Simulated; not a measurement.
# As2I: a trial structure relaxed

Where does As2I go from the start given, MoSi2 (C11b) type (I4/mmm, No. 139)?

Program: an electronic-structure code. Level of theory: DFT PBE, scalar-relativistic, plane waves, PAW. These are calculated values, not measurements.

## 1. Starting point

The structure is tetragonal, space group I4/mmm (No. 139). The conventional cell has a = 4.044 Å, b = 4.044 Å, c = 9.920 Å, α = 90.00°, β = 90.00°, γ = 90.00°. As (site symmetry 4mm) is surrounded by 5 As at 3.27 to 3.32 Å and 5 I at 3.29 to 3.32 Å. I (site symmetry 4/mmm) has 10 As at 3.29 to 3.32 Å as nearest neighbours.

Coordinates:

```xyz
3
Lattice="-2.0220 2.0220 4.9602 2.0220 -2.0220 4.9602 2.0220 2.0220 -4.9602" Properties=species:S:1:pos:R:3 pbc="T T T"
As    0.0000    0.0000    6.5970
As    0.0000    0.0000    3.3233
I     0.0000    0.0000    0.0000
```

## 2. Probe: one point at the start

input.yaml reads:

```yaml
crystal:
  lattice:
    - [-2.0219821884, 2.0219821884, 4.9601750559]
    - [2.0219821884, -2.0219821884, 4.9601750559]
    - [2.0219821884, 2.0219821884, -4.9601750559]
  atoms:
    - { symbol: As, position: [0.665, 0.665, 0.0] }
    - { symbol: As, position: [0.335, 0.335, 0.0] }
    - { symbol: I, position: [0.0, 0.0, 0.0] }
basis:
  ecutwfc: 420
kpoints:
  mp_grid: { grid: [6, 6, 6] }
hamiltonian:
  xc: pbe
scf:
  occupations: { method: gaussian, width: 0.1 }
  lower_state_search: "off"
output:
  forces: true
  stress: true
  eigenvalues: true
```

The run is started by

```bash
> dft run input.yaml --threads 1 --pin off --max-ram 2560MiB --backend cpu --events-out ev --progress --plain --runs-dir out
```

Standard output, cut to the lines that bear on the results:

```text
[...]
SCF converged after 7 iterations
Free energy (F): -17222.696141 eV
[...]
E sigma→0 (E₀):  -17222.686615 eV
Entropy (-TS):   -0.019052 eV (-6.351 meV/atom)
Fermi energy:    9.047688 eV
[...]
--- Forces (eV/Å), atoms counted from 1 ---
  atom   1  As    -0.00000000    -0.00000000     0.84104858
  atom   2  As     0.00000000    -0.00000000    -0.84104858
  atom   3  I      0.00000000     0.00000000     0.00000000
[...]
--- Stress (GPa, compression-positive) ---
       -5.347533       0.000000      -0.000000
        0.000000      -5.347533       0.000000
       -0.000000      -0.000000      -3.488481
  P = ⅓ Tr σ = -4.7278 GPa (-47.278 kbar)
--- Band table (eV; the first three rows and the last of 30) ---
[...]
```

Run time: 3.1 s. Hardware: 1 thread of Intel Xeon Platinum 8488C (Sapphire Rapids), shared host; peak memory 0.41 GiB.

The probe gives pressure -4.7 GPa, largest force 0.84 eV/Å, gap on this mesh none (metal). Stress or forces are large, so a loose relaxation on a coarse mesh comes first.

## 3. Coarse relaxation

Edit input.yaml of step 2 so:

```diff
@@ -22 +22,6 @@
   eigenvalues: true
+relax:
+  adjacent_minimum: "off"
+  f_tol: 0.04
+  max_steps: 70
+  cell: { stress_tol: 0.4 }
```

The run is started by

```bash
> dft run input.yaml --threads 1 --pin off --max-ram 2560MiB --backend cpu --events-out ev --progress --plain --runs-dir out
```

Standard output:

```text
Warning: RAYON_NUM_THREADS=1 ignored (pool sized by the plan → 1); use --threads N
basis.fft_grid_basis auto: the FFT boxes are laid along the combinations [[1, 0, 1], [0, 1, 1], [0, 0, 1]] of the cell's own vectors, 4.044, 4.044 and 5.725 Å long. The dense box has 30×30×40 points. Along the cell's own vectors, as sized, it would have 40×40×40, 1.78 times as many. Of the 16 symmetry operations that the crystal satisfies within crystal.symmetry.tolerance (time reversal apart; of a slab, those that keep its plane) the dense box along the cell's own vectors carries 16, and the one as laid loses 12 of those. basis.fft_grid_basis: typed keeps the cell's own vectors: state it where this run's energies or levels are differenced outside the engine with another run's, or held beside a run that keeps those vectors.
Engine: dft, x86_64-unknown-linux-gnu
Pseudopotentials: kind: paw
Pseudopotential: As, paw, valence charge 15, recommended cutoff 420 eV (normal), As.paw
Pseudopotential: I, paw, valence charge 17, recommended cutoff 420 eV (normal), I.paw
Functional definition: PBE
  parameter kappa = 0.804
  parameter beta = 0.06672455060314922
  exchange = pbe_x(kappa = kappa, mu = beta*pi^2/3)
  correlation = pbe_c(beta = beta)
Crystal: 3 atoms, lattice volume = 81.117 Å³
Basis set: ecut = 420 eV, 1621 PW (Γ), FFT grids on a1+a3, a2+a3, a3, exchange–correlation on 60×60×80 points (8 copies of the dense FFT grid, shifted against one another)
Bands: 29, of which v1, the nominal top of the filled ones, is band 24 counted from 1 (23 counted from 0)
Symmetry: 16 space group operations
Space group: I4/mmm (ITA 139), of the structure as read, at distance tolerance 4.3e-5 Å
k-points: 30 of 216
Non-local potential: As, projectors of the file, l = 0: 2, l = 1: 2, l = 2: 3, l = 3: 1
Non-local potential: I, projectors of the file, l = 0: 2, l = 1: 2, l = 2: 2, l = 3: 2
PAW form: soft (Blöchl's): semilocal exchange-correlation on the pseudo side does not see the compensation charge
PAW one-centre angular grid: As, 590 points (default); XC on 64 Gauss nodes
PAW one-centre angular grid: I, 590 points (default); XC on 64 Gauss nodes
Initial density: superposition of atomic densities (neutral atoms: chi_scale 0, normalization atom), corrected by the library's trained network
Initial wavefunctions: pseudopotential atomic-orbital guess
Functional: x = pbe(κ = 0.804, μ = 0.2195149727645171), c = pbe(β = 0.06672455060314922)
SCF iter   1: F=—  HF=-17222.700173 eV  |F-HF|=—  |Δ(HF+E_count)|=         —  Δρ=2.55e-3  dr2=1.23e-2  ethr=1.77e-3  ⟨swp⟩=6.5  Hψ=3726  notcnv=0
preconditioner: auto → Kerker (q_TF=auto, 2.491 Å⁻¹)  [metal: Δε(μ)=0.010 eV  Ē_g=9.047 eV  σ=0.100 eV  W_gap=0.06  n_scr=22 (ndim 8)  ℏωp=17.0 eV  f_vac=0.000  D(μ)=3.79/eV (n_scr^D=32)]
SCF iter   2: F=—  HF=-17222.697437 eV  |F-HF|=—  |Δ(HF+E_count)|=   2.74e-3  Δρ=1.63e-3  dr2=5.54e-3  ethr=2.61e-5  ⟨swp⟩=2.5  Hψ=1580  notcnv=0
SCF iter   3: F=—  HF=-17222.696201 eV  |F-HF|=—  |Δ(HF+E_count)|=   1.24e-3  Δρ=3.98e-4  dr2=3.06e-4  ethr=1.18e-5  ⟨swp⟩=2.1  Hψ=1012  notcnv=0
SCF iter   4: F=—  HF=-17222.696146 eV  |F-HF|=—  |Δ(HF+E_count)|=   5.42e-5  Δρ=2.15e-4  dr2=3.11e-5  ethr=6.52e-7  ⟨swp⟩=2.0  Hψ=1243  notcnv=0
SCF iter   5: F=—  HF=-17222.696143 eV  |F-HF|=—  |Δ(HF+E_count)|=   3.04e-6  Δρ=7.16e-5  dr2=6.53e-6  ethr=6.62e-8  ⟨swp⟩=2.0  Hψ=1554  notcnv=0
SCF iter   6: F=—  HF=-17222.696141 eV  |F-HF|=—  |Δ(HF+E_count)|=   2.36e-6  Δρ=2.02e-5  dr2=6.75e-7  ethr=1.39e-8  ⟨swp⟩=2.0  Hψ=1535  notcnv=0
SCF iter   7: F=-17222.696141 eV  HF=-17222.696141 eV  |F-HF|=6.53e-8  |Δ(HF+E_count)|=   2.94e-8  Δρ=6.65e-6  dr2=6.41e-8  ethr=2.13e-10  ⟨swp⟩=9.2  Hψ=4100  notcnv=0
SCF 1 converged in 7 iterations: F = -17222.696141 eV  dr2 = 6.41e-8
relax step   1: F+E_penalty+E_count = -17222.69614093 eV  Δ(F+E_penalty+E_count) = +0.000e0 eV  max|allowed force component| = 8.410e-1 eV/Å  Δτ_max = 0.0000 Å  P = -4.728 GPa  Ω = 81.117 Å³  (7 SCF iters, dr2 threshold 1.00e-7 eV, accepted)
Crystal: 3 atoms, lattice volume = 71.775 Å³
Basis set: ecut = 420 eV, 1413 PW (Γ), FFT grids on a1+a3, a2+a3, a3, exchange–correlation on 60×60×80 points (8 copies of the dense FFT grid, shifted against one another)
Initial density: handed on by an earlier stage of this run
Initial wavefunctions: those handed on with the density
iter 1 solved again at ethr=2.84e-4 eV; its pass at ethr=3.10e-3 eV (dr2=1.34e-1 eV) is discarded
SCF iter   1: F=—  HF=-17223.325192 eV  |F-HF|=—  |Δ(HF+E_count)|=         —  Δρ=8.72e-3  dr2=1.34e-1  ethr=2.84e-4  ⟨swp⟩=2.0  Hψ=4793  notcnv=0
preconditioner: auto → Kerker (q_TF=auto, 2.542 Å⁻¹)  [metal: Δε(μ)=0.083 eV  Ē_g=9.586 eV  σ=0.100 eV  W_gap=0.41  n_scr=22 (ndim 8)  ℏωp=18.1 eV  f_vac=0.000  D(μ)=2.17/eV (n_scr^D=14)]
SCF iter   2: F=—  HF=-17223.308010 eV  |F-HF|=—  |Δ(HF+E_count)|=   1.72e-2  Δρ=5.59e-3  dr2=6.50e-2  ethr=2.84e-4  ⟨swp⟩=2.0  Hψ=983  notcnv=0
SCF iter   3: F=—  HF=-17223.294656 eV  |F-HF|=—  |Δ(HF+E_count)|=   1.34e-2  Δρ=1.36e-3  dr2=3.18e-3  ethr=1.38e-4  ⟨swp⟩=2.2  Hψ=1295  notcnv=0
SCF iter   4: F=—  HF=-17223.293463 eV  |F-HF|=—  |Δ(HF+E_count)|=   1.19e-3  Δρ=8.66e-4  dr2=6.48e-4  ethr=6.77e-6  ⟨swp⟩=2.0  Hψ=1456  notcnv=0
SCF iter   5: F=—  HF=-17223.293323 eV  |F-HF|=—  |Δ(HF+E_count)|=   1.40e-4  Δρ=2.01e-4  dr2=5.85e-5  ethr=1.38e-6  ⟨swp⟩=2.5  Hψ=1373  notcnv=0
SCF iter   6: F=—  HF=-17223.293322 eV  |F-HF|=—  |Δ(HF+E_count)|=   1.19e-6  Δρ=6.11e-5  dr2=3.74e-6  ethr=1.25e-7  ⟨swp⟩=2.0  Hψ=1138  notcnv=0
SCF iter   7: F=-17223.293322 eV  HF=-17223.293322 eV  |F-HF|=4.10e-8  |Δ(HF+E_count)|=   4.25e-7  Δρ=1.47e-5  dr2=1.52e-7  ethr=6.38e-10  ⟨swp⟩=5.8  Hψ=4541  notcnv=0
SCF 2 converged in 7 iterations: F = -17223.293322 eV  dr2 = 1.52e-7
relax step   2: F+E_penalty+E_count = -17223.29332217 eV  Δ(F+E_penalty+E_count) = -5.972e-1 eV  max|allowed force component| = 1.443e0 eV/Å  Δτ_max = 0.1735 Å  P = +0.620 GPa  Ω = 71.775 Å³  energy of the carried Pulay correction = +1.297e-3 eV  (7 SCF iters, dr2 threshold 3.00e-7 eV, accepted)
Crystal: 3 atoms, lattice volume = 65.697 Å³
Basis set: ecut = 420 eV, 1293 PW (Γ), FFT grids on a1+a3, a2+a3, a3, exchange–correlation on 60×60×80 points (8 copies of the dense FFT grid, shifted against one another)
iter 1 solved again at ethr=2.88e-4 eV; its pass at ethr=3.10e-3 eV (dr2=1.35e-1 eV) is discarded
SCF iter   1: F=—  HF=-17223.677893 eV  |F-HF|=—  |Δ(HF+E_count)|=         —  Δρ=1.02e-2  dr2=1.36e-1  ethr=2.88e-4  ⟨swp⟩=1.5  Hψ=4689  notcnv=0
preconditioner: auto → Kerker (q_TF=auto, 2.580 Å⁻¹)  [metal: Δε(μ)=0.036 eV  Ē_g=10.207 eV  σ=0.100 eV  W_gap=0.20  n_scr=14 (ndim 8)  ℏωp=18.9 eV  f_vac=0.000  D(μ)=2.18/eV (n_scr^D=14)]
SCF iter   2: F=—  HF=-17223.654629 eV  |F-HF|=—  |Δ(HF+E_count)|=   2.33e-2  Δρ=5.85e-3  dr2=4.99e-2  ethr=2.88e-4  ⟨swp⟩=2.0  Hψ=1004  notcnv=0
SCF iter   3: F=—  HF=-17223.642790 eV  |F-HF|=—  |Δ(HF+E_count)|=   1.18e-2  Δρ=1.49e-3  dr2=2.99e-3  ethr=1.06e-4  ⟨swp⟩=2.6  Hψ=1565  notcnv=0  defer=1
SCF iter   4: F=—  HF=-17223.641606 eV  |F-HF|=—  |Δ(HF+E_count)|=   1.18e-3  Δρ=8.96e-4  dr2=6.78e-4  ethr=6.36e-6  ⟨swp⟩=2.0  Hψ=1465  notcnv=0  defer=1
SCF iter   5: F=—  HF=-17223.641505 eV  |F-HF|=—  |Δ(HF+E_count)|=   1.00e-4  Δρ=2.23e-4  dr2=7.07e-5  ethr=1.44e-6  ⟨swp⟩=2.5  Hψ=1420  notcnv=0  defer=1
SCF iter   6: F=—  HF=-17223.641505 eV  |F-HF|=—  |Δ(HF+E_count)|=   6.68e-7  Δρ=7.59e-5  dr2=5.15e-6  ethr=1.50e-7  ⟨swp⟩=2.8  Hψ=1584  notcnv=0  defer=1
SCF iter   7: F=—  HF=-17223.641505 eV  |F-HF|=—  |Δ(HF+E_count)|=   9.47e-8  Δρ=2.28e-5  dr2=4.23e-7  ethr=1.10e-8  ⟨swp⟩=2.0  Hψ=1562  notcnv=0  defer=1
SCF iter   8: F=-17223.641505 eV  HF=-17223.641505 eV  |F-HF|=1.36e-8  |Δ(HF+E_count)|=   8.65e-8  Δρ=6.05e-6  dr2=4.33e-8  ethr=6.38e-10  ⟨swp⟩=6.2  Hψ=3768  notcnv=0
SCF 3 converged in 8 iterations: F = -17223.641505 eV  dr2 = 4.33e-8
relax step   3: F+E_penalty+E_count = -17223.64150497 eV  Δ(F+E_penalty+E_count) = -3.482e-1 eV  max|allowed force component| = 6.262e-1 eV/Å  Δτ_max = 0.1997 Å  P = +8.715 GPa  Ω = 65.697 Å³  energy of the carried Pulay correction = +2.231e-3 eV  (8 SCF iters, dr2 threshold 3.00e-7 eV, accepted)
[... from here on, the SCF cycles and remarks between the steps are left out ...]
relax step   4: F+E_penalty+E_count = -17224.05181478 eV  Δ(F+E_penalty+E_count) = -4.103e-1 eV  max|allowed force component| = 4.712e-1 eV/Å  Δτ_max = 0.1372 Å  P = +5.769 GPa  Ω = 69.875 Å³  energy of the carried Pulay correction = +1.581e-3 eV  (7 SCF iters, dr2 threshold 3.00e-7 eV, accepted)
relax step   5: F+E_penalty+E_count = -17224.33730999 eV  Δ(F+E_penalty+E_count) = -2.855e-1 eV  max|allowed force component| = 1.273e-1 eV/Å  Δτ_max = 0.1579 Å  P = +2.797 GPa  Ω = 75.988 Å³  energy of the carried Pulay correction = +6.932e-4 eV  (6 SCF iters, dr2 threshold 3.00e-7 eV, accepted)
relax step   6: F+E_penalty+E_count = -17224.42602832 eV  Δ(F+E_penalty+E_count) = -8.872e-2 eV  max|allowed force component| = 1.280e-1 eV/Å  Δτ_max = 0.1013 Å  P = +0.314 GPa  Ω = 81.709 Å³  energy of the carried Pulay correction = -7.722e-5 eV  (6 SCF iters, dr2 threshold 3.00e-7 eV, accepted)
relax step   7: F+E_penalty+E_count = -17224.46877538 eV  Δ(F+E_penalty+E_count) = -4.275e-2 eV  max|allowed force component| = 6.987e-2 eV/Å  Δτ_max = 0.1199 Å  P = +0.248 GPa  Ω = 84.896 Å³  energy of the carried Pulay correction = -4.833e-4 eV  (6 SCF iters, dr2 threshold 3.00e-7 eV, accepted)
relax step   8: F+E_penalty+E_count = -17224.51334532 eV  Δ(F+E_penalty+E_count) = -4.457e-2 eV  max|allowed force component| = 1.286e-1 eV/Å  Δτ_max = 0.1372 Å  P = -0.406 GPa  Ω = 88.308 Å³  energy of the carried Pulay correction = -9.012e-4 eV  (7 SCF iters, dr2 threshold 3.00e-7 eV, accepted)
relax step   9: F+E_penalty+E_count = -17224.53316629 eV  Δ(F+E_penalty+E_count) = -1.982e-2 eV  max|allowed force component| = 1.050e-1 eV/Å  Δτ_max = 0.0429 Å  P = -1.647 GPa  Ω = 88.895 Å³  energy of the carried Pulay correction = -9.714e-4 eV  (5 SCF iters, dr2 threshold 3.00e-7 eV, accepted)
relax step  10: F+E_penalty+E_count = -17224.54767843 eV  Δ(F+E_penalty+E_count) = -1.451e-2 eV  max|allowed force component| = 7.431e-2 eV/Å  Δτ_max = 0.0087 Å  P = -0.141 GPa  Ω = 86.607 Å³  energy of the carried Pulay correction = -6.949e-4 eV  (5 SCF iters, dr2 threshold 3.00e-7 eV, accepted)
relax step  11: F+E_penalty+E_count = -17224.54453577 eV  Δ(F+E_penalty+E_count) = +3.143e-3 eV  max|allowed force component| = 1.023e-1 eV/Å  Δτ_max = 0.0301 Å  P = +0.174 GPa  Ω = 85.996 Å³  energy of the carried Pulay correction = -6.199e-4 eV  (5 SCF iters, dr2 threshold 3.00e-7 eV, rejected (line search))
relax step  12: F+E_penalty+E_count = -17224.54845238 eV  Δ(F+E_penalty+E_count) = -7.739e-4 eV  max|allowed force component| = 4.053e-3 eV/Å  Δτ_max = 0.0081 Å  P = -0.094 GPa  Ω = 86.455 Å³  energy of the carried Pulay correction = -6.764e-4 eV  (6 SCF iters, accepted)
relax step  13: F+E_penalty+E_count = -17224.59156839 eV  Δ(F+E_penalty+E_count) = -4.312e-2 eV  max|allowed force component| = 9.916e-3 eV/Å  Δτ_max = 0.0000 Å  P = +0.650 GPa  Ω = 86.455 Å³  stress off target by 2.03e0 GPa  SCF on the basis re-selected at this cell (its energy is not comparable with the rows above)  (6 SCF iters)
relax step  14: F+E_penalty+E_count = -17224.60323877 eV  Δ(F+E_penalty+E_count) = -1.167e-2 eV  max|allowed force component| = 2.788e-2 eV/Å  Δτ_max = 0.0183 Å  P = +0.434 GPa  Ω = 86.796 Å³  energy of the carried Pulay correction = -6.665e-5 eV  (4 SCF iters, dr2 threshold 3.00e-7 eV, accepted)
relax step  15: F+E_penalty+E_count = -17224.60482199 eV  Δ(F+E_penalty+E_count) = -1.583e-3 eV  max|allowed force component| = 8.313e-3 eV/Å  Δτ_max = 0.0068 Å  P = +0.038 GPa  Ω = 87.618 Å³  energy of the carried Pulay correction = -1.774e-4 eV  (4 SCF iters, dr2 threshold 3.00e-7 eV, accepted)
Basis set: ecut = 420 eV, 1713 PW (Γ), FFT grids on a1+a3, a2+a3, a3, exchange–correlation on 54×54×96 points (8 copies of the dense FFT grid, shifted against one another)
iter 1 solved again at ethr=4.85e-8 eV; its pass at ethr=3.10e-3 eV (dr2=2.28e-5 eV) is discarded
SCF iter   1: F=—  HF=-17224.602600 eV  |F-HF|=—  |Δ(HF+E_count)|=         —  Δρ=3.39e-4  dr2=2.39e-6  ethr=4.85e-8  ⟨swp⟩=3.5  Hψ=6379  notcnv=0
preconditioner: auto → LDOS  [metal: Δε(μ)=0.012 eV  Ē_g=9.648 eV  σ=0.100 eV  W_gap=0.07  n_scr=24 (ndim 8)  ℏωp=16.4 eV  f_vac=0.085  D(μ)=2.10/eV (n_scr^D=12)  β→1.0]
SCF iter   2: F=—  HF=-17224.604994 eV  |F-HF|=—  |Δ(HF+E_count)|=   2.39e-3  Δρ=1.08e-5  dr2=2.46e-7  ethr=5.09e-9  ⟨swp⟩=2.5  Hψ=1141  notcnv=0
SCF iter   3: F=—  HF=-17224.604994 eV  |F-HF|=—  |Δ(HF+E_count)|=   1.14e-7  Δρ=4.47e-6  dr2=1.64e-8  ethr=5.24e-10  ⟨swp⟩=2.0  Hψ=1425  notcnv=0
SCF iter   4: F=—  HF=-17224.604994 eV  |F-HF|=—  |Δ(HF+E_count)|=   5.30e-8  Δρ=1.66e-6  dr2=4.08e-9  ethr=4.09e-12  ⟨swp⟩=7.1  Hψ=4308  notcnv=0
SCF iter   5: F=—  HF=-17224.604994 eV  |F-HF|=—  |Δ(HF+E_count)|=   1.79e-9  Δρ=7.58e-7  dr2=9.14e-10  ethr=4.09e-12  ⟨swp⟩=4.3  Hψ=3033  notcnv=0
SCF iter   6: F=-17224.604994 eV  HF=-17224.604994 eV  |F-HF|=5.82e-11  |Δ(HF+E_count)|=  2.73e-10  Δρ=1.57e-7  dr2=3.78e-11  ethr=1.94e-12  ⟨swp⟩=4.0  Hψ=2956  notcnv=0
SCF 16 converged in 6 iterations: F = -17224.604994 eV  dr2 = 3.78e-11
relax step  16: F+E_penalty+E_count = -17224.60499418 eV  Δ(F+E_penalty+E_count) = -1.722e-4 eV  max|allowed force component| = 8.392e-3 eV/Å  Δτ_max = 0.0000 Å  P = +0.036 GPa  Ω = 87.618 Å³  stress off target by 1.06e-1 GPa  SCF on the basis re-selected at this cell (its energy is not comparable with the rows above)  (6 SCF iters)
basis re-selected at this cell: Δ(F+E_penalty+E_count) = -1.722e-4 eV, ΔP = -0.002 GPa vs the last step (what re-selecting the basis moved, of the pressure what is left beyond the Pulay correction that the steps carried, after the strain that the cell walked since its last selection, with what the two solves' SCF thresholds leave and, on support functions, any second-order correction that the steps lacked; it is no measure of the basis error at this ecutwfc). The dense FFT grid was sized anew with the basis: this SCF ran on 27×27×48 points, the steps before it on 27×27×45, so part of this shift can come from that change (see relax.cell in the input reference). This SCF's stress stands 1.06e-1 GPa from its target on what of the cell is left free (relax.cell.stress_tol is 4.00e-1 GPa) and its largest allowed force component is 8.39e-3 eV/Å (relax.f_tol is 4.00e-2 eV/Å): within both
SCF converged after 6 iterations
Free energy (F): -17224.604994 eV
Harris-Foulkes:  -17224.604994 eV  (|F-HF|=5.82e-11)
Internal energy: -17224.594505 eV  (E = F + TS)
E sigma→0 (E₀):  -17224.599750 eV
Entropy (-TS):   -0.010489 eV (-3.496 meV/atom)
Fermi energy:    7.575788 eV
--- Per-component energies (eV) ---
  E_band       = -906.767060
  E_kinetic    = 391.928320
  E_local      = -5885.717364  (includes V_loc(G=0)·N_el)
  E_nonlocal   = -1433.569752
  E_hartree    = 3126.804510
  E_xc         = -285.460902
  E_vxc        = -285.523970  (∫ρ·V_xc dr)
  E_paw        = -8483.619111  (= ΣΔE_a)
  E_vpaw       = 52.506177  (= ΣTr[D̂ρ^β])
  E_aug_tail   = -0.000013  (compensation charges beyond the density's cutoff)
  E_ewald      = -4654.960193
  E_smearing   = -0.010489  (= −TS)
  E_closure    = 0.000000  (closes the sum)
  Σ components = -17224.604994   (vs F -17224.604994, Δ=0.00e0)
--- Forces (eV/Å), atoms counted from 1 ---
  atom   1  As    -0.00000000    -0.00000000     0.00839212
  atom   2  As     0.00000000     0.00000000    -0.00839212
  atom   3  I      0.00000000    -0.00000000    -0.00000000
  max |Σ_I F_I| component: 1.73e-18 eV/Å
--- Stress (GPa, compression-positive) ---
        0.000432       0.000000      -0.000000
        0.000000       0.000432      -0.000000
       -0.000000      -0.000000       0.106434
  P = ⅓ Tr σ = 0.0358 GPa (0.358 kbar)
--- Band table (eV; the first three rows and the last of 30) ---
  k-point 0: bands = ["-37.5562", "-37.4701", "-37.4701", "-37.2142", "-37.2105", "-28.3866", "-28.3546", "-28.3196", "-28.3110", "-28.3110", "-28.3044", "-28.3044", "-28.3031", "-28.2932", "-28.2699", "-6.3955", "-4.5502", "-0.5148", "3.8346", "5.0039", "5.0039", "6.8681", "6.8681", "8.7988", "8.8290", "11.9280", "12.6276", "12.6276", "12.8650"]
  k-point 1: bands = ["-37.5558", "-37.4703", "-37.4703", "-37.2129", "-37.2109", "-28.3760", "-28.3474", "-28.3235", "-28.3203", "-28.3132", "-28.3067", "-28.3041", "-28.2981", "-28.2897", "-28.2775", "-6.0135", "-4.2117", "-1.1136", "2.9811", "4.0158", "5.7828", "6.0637", "7.6805", "8.2809", "9.2331", "9.8565", "12.5334", "14.0021", "14.3384"]
  k-point 2: bands = ["-37.5549", "-37.4706", "-37.4706", "-37.2116", "-37.2102", "-28.3552", "-28.3406", "-28.3325", "-28.3203", "-28.3173", "-28.3112", "-28.3038", "-28.2997", "-28.2874", "-28.2861", "-5.2113", "-3.1343", "-2.1768", "2.7085", "3.4817", "4.0154", "4.9244", "5.6303", "7.8279", "9.1469", "11.6800", "12.1276", "13.6362", "14.1847"]
  k-point 29: bands = ["-37.5562", "-37.4701", "-37.4701", "-37.2142", "-37.2105", "-28.3866", "-28.3546", "-28.3197", "-28.3110", "-28.3110", "-28.3044", "-28.3044", "-28.3031", "-28.2930", "-28.2699", "-5.8212", "-5.5437", "0.7986", "3.6787", "4.8457", "4.8457", "5.4933", "7.2731", "7.2731", "11.3947", "11.7350", "12.0288", "12.0288", "13.1930"]
--- Relaxed structure (14 steps of the walk, 13 accepted, 2 SCFs on fresh bases) ---
  F+E_penalty+E_count = -17224.60499418 eV   max|allowed force component| = 8.392e-3 eV/Å   (the final SCF, on the basis selected at the relaxed cell)
  cell:  # Å, volume = 87.6184 Å³
    - [-1.8711339293469522, 1.8711339293469522, 6.256414025793614]
    - [1.8711339293469522, -1.8711339293469522, 6.256414025793614]
    - [1.8711339293469522, 1.8711339293469522, -6.256414025793614]
  atoms:
    - { symbol: As, position: [0.7754059919210955, 0.7754059919210955, -1.3719922756786185e-33] }
    - { symbol: As, position: [0.22459400807890462, 0.22459400807890462, -1.5111248102338002e-33] }
    - { symbol: I, position: [-2.0983817584180607e-18, -2.098381758418054e-18, 5.7505395649793444e-33] }
```

Run time: 66 s. Hardware: 1 thread of Intel Xeon Platinum 8488C (Sapphire Rapids), shared host; peak memory 0.43 GiB.

Relaxation path:

| step | energy from step 1 (eV/cell) | largest force component (eV/Å) | pressure (GPa) | volume (Å³) |
| --- | --- | --- | --- | --- |
| 1 | 0.0000 | 0.8410 | -4.73 | 81.12 |
| 2 | -0.5972 | 1.4428 | 0.62 | 71.78 |
| 3 | -0.9454 | 0.6262 | 8.72 | 65.70 |
| 4 | -1.3557 | 0.4712 | 5.77 | 69.87 |
| 5 | -1.6412 | 0.1273 | 2.80 | 75.99 |
| 6 | -1.7299 | 0.1280 | 0.31 | 81.71 |
| 7 | -1.7726 | 0.0699 | 0.25 | 84.90 |
| 8 | -1.8172 | 0.1286 | -0.41 | 88.31 |
| 9 | -1.8370 | 0.1050 | -1.65 | 88.89 |
| 10 | -1.8515 | 0.0743 | -0.14 | 86.61 |
| 11 | -1.8484 | 0.1023 | 0.17 | 86.00 |
| 12 | -1.8523 | 0.0041 | -0.09 | 86.46 |
| 13 | -1.8954 | 0.0099 | 0.65 | 86.46 |
| 14 | -1.9071 | 0.0279 | 0.43 | 86.80 |
| 15 | -1.9087 | 0.0083 | 0.04 | 87.62 |
| 16 | -1.9089 | 0.0084 | 0.04 | 87.62 |

Step 1 is the start. Steps 13, 16 each repeat the geometry before them on a plane-wave basis chosen anew, so the energy can jump there without any move. Step 11 was tried and not accepted.

Lengths and angles in the start's conventional setting:

|  | before | after | change |
| --- | --- | --- | --- |
| a (Å) | 4.044 | 3.742 | -7.5 % |
| b (Å) | 4.044 | 3.742 | -7.5 % |
| c (Å) | 9.920 | 12.513 | +26.1 % |
| volume (Å³/atom) | 27.04 | 29.21 | +8.0 % |
| shortest distance (Å) | 3.274 | 2.721 | -16.9 % |
| space group (0.01 Å) | I4/mmm | I4/mmm | same |

The run keeps the 16 symmetry operations of the start, so it could not have lowered the symmetry.

(Continued in part 2 of 2.)
